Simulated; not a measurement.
# Na3TlTe2: from a guess to a relaxed structure, part 2 of 2

Where does this trial cell of Na3TlTe2 go when cell and atoms are let free?

DFT PBE, scalar-relativistic, plane waves, PAW. Earlier steps stand in the parts before.

### Step 4. Final relaxation

The end of the coarse run is made exact in the group found at a tolerance of 0.06 Å and reduced to its primitive cell.

input.yaml

```yaml
crystal:
  lattice:
    - [7.2034356479, 0.0, 0.0]
    - [-3.601717824, 6.2383582656, 0.0]
    - [0.0, 0.0, 4.5910109822]
  atoms:
    - { symbol: Na, position: [0.5, 0.0, 0.5] }
    - { symbol: Na, position: [0.5, 0.5, 0.5] }
    - { symbol: Na, position: [0.0, 0.5, 0.5] }
    - { symbol: Tl, position: [0.0, 0.0, 0.0] }
    - { symbol: Te, position: [0.3333333333, 0.6666666667, 0.0] }
    - { symbol: Te, position: [0.6666666667, 0.3333333333, 0.0] }
basis:
  ecutwfc: 420
kpoints:
  mp_grid: { grid: [6, 6, 8] }
hamiltonian:
  xc: pbe
scf:
  occupations: { method: gaussian, width: 0.1 }
output:
  forces: true
  stress: true
  eigenvalues: true
relax:
  adjacent_minimum: "off"
  f_tol: 0.01
  max_steps: 80
  cell: { stress_tol: 0.05 }
```

Started as:

```console
$ dft run input.yaml --threads 1 --pin off --max-ram 2048MiB --backend cpu --events-out ev --progress --plain --runs-dir out
```

The log of the run (excerpt; [...] marks lines left out):

```text
Warning: RAYON_NUM_THREADS=1 ignored (pool sized by the plan → 1); use --threads N
[...]
Pseudopotentials: kind: paw
Pseudopotential: Na, paw, valence charge 9, recommended cutoff 420 eV (normal), Na.paw
Pseudopotential: Tl, paw, valence charge 13, recommended cutoff 420 eV (normal), Tl.paw
Pseudopotential: Te, paw, valence charge 16, recommended cutoff 420 eV (normal), Te.paw
Functional definition: PBE
[...]
Crystal: 6 atoms, lattice volume = 206.309 Å³
Basis set: ecut = 420 eV, 4011 PW (Γ), exchange–correlation on 100×100×64 points (8 copies of the dense FFT grid, shifted against one another)
Bands: 44, of which v1, the nominal top of the filled ones, is band 36 counted from 1 (35 counted from 0)
Symmetry: 24 space group operations
Space group: P6/mmm (ITA 191), of the structure as read, at distance tolerance 5.9e-5 Å
k-points: 35 of 288
[...]
  P = ⅓ Tr σ = 0.0038 GPa (0.038 kbar)
--- Band table (eV; the first three rows and the last of 35) ---
[...]
--- Relaxed structure (3 steps of the walk, 3 accepted, 1 SCFs on fresh bases) ---
  F+E_penalty+E_count = -29866.48157834 eV   max|allowed force component| = 1.156e-17 eV/Å   (the final SCF, on the basis selected at the relaxed cell)
  cell:  # Å, volume = 209.0914 Å³
    - [7.264794829208954, 2.911331063581136e-11, -1.8587304657036394e-34]
    - [-3.63239741462969, 6.291496875362229, -4.261781794213077e-35]
    - [-2.4939713413613774e-34, -9.352392530105167e-35, 4.574660589218221]
  atoms:
    - { symbol: Na, position: [0.5, 4.038967909057236e-28, 0.5] }
    - { symbol: Na, position: [0.4999999999999999, 0.5, 0.5] }
    - { symbol: Na, position: [-5.551115123125783e-17, 0.49999999999999994, 0.5] }
    - { symbol: Tl, position: [-2.8488371061899225e-35, -8.053082911375017e-36, 1.1224907224106504e-35] }
    - { symbol: Te, position: [0.33333333333333326, 0.6666666666666667, 6.363511881306119e-36] }
    - { symbol: Te, position: [0.6666666666666667, 0.3333333333333333, -2.1603166944691598e-35] }
```

It took 75 s on 1 thread of Arm Neoverse V1, shared host; peak memory 0.58 GiB.

The steps of the relaxation:

```csv
step,E - E(step 1) (eV/cell),largest force component (eV/Å),pressure (GPa),volume (Å³)
1,0.0000,0.0000,0.15,206.31
2,-0.0012,0.0000,0.10,207.18
3,-0.0022,0.0000,0.00,209.09
4,-0.0024,0.0000,0.00,209.09
```

Step 1 is the start. Step 4 repeats the geometry before it on a plane-wave basis chosen anew for that cell, so its energy need not be comparable with the rows above.

|  | before | after | change |
| --- | --- | --- | --- |
| a (Å) | 7.203 | 7.265 | +0.9 % |
| b (Å) | 7.203 | 7.265 | +0.9 % |
| c (Å) | 4.591 | 4.575 | -0.4 % |
| volume (Å³/atom) | 34.38 | 34.85 | +1.3 % |
| shortest distance (Å) | 3.097 | 3.103 | +0.2 % |
| space group (0.01 Å) | P6/mmm | P6/mmm | same |

The run keeps the 24 symmetry operations of the start, so it could not have lowered the symmetry.

### Step 5. What came out

The summary covers parts 1 to 2. Changes of volume or cell count from the first structure of part 1.

| quantity | value |
| --- | --- |
| symmetry at the end (tolerance 0.05 Å) | space group P6/mmm (No. 191) |
| conventional cell | a = 7.265 Å, b = 7.265 Å, c = 4.575 Å, α = 90.00°, β = 90.00°, γ = 120.00° |
| volume | 34.85 Å³/atom |
| energy over the elements | -0.53 eV/atom |
| gap on the mesh | none (metal) |

The space group P6/mmm (No. 191) is kept, and the volume per atom grows by 42.7 % from the first guess. A negative formation energy is needed for stability but isn't enough; other structures and compounds were not set against it here. No finished test with a distortion of lower symmetry is shown, so the end may be a saddle point. The runs treat Te, Tl without spin-orbit coupling.
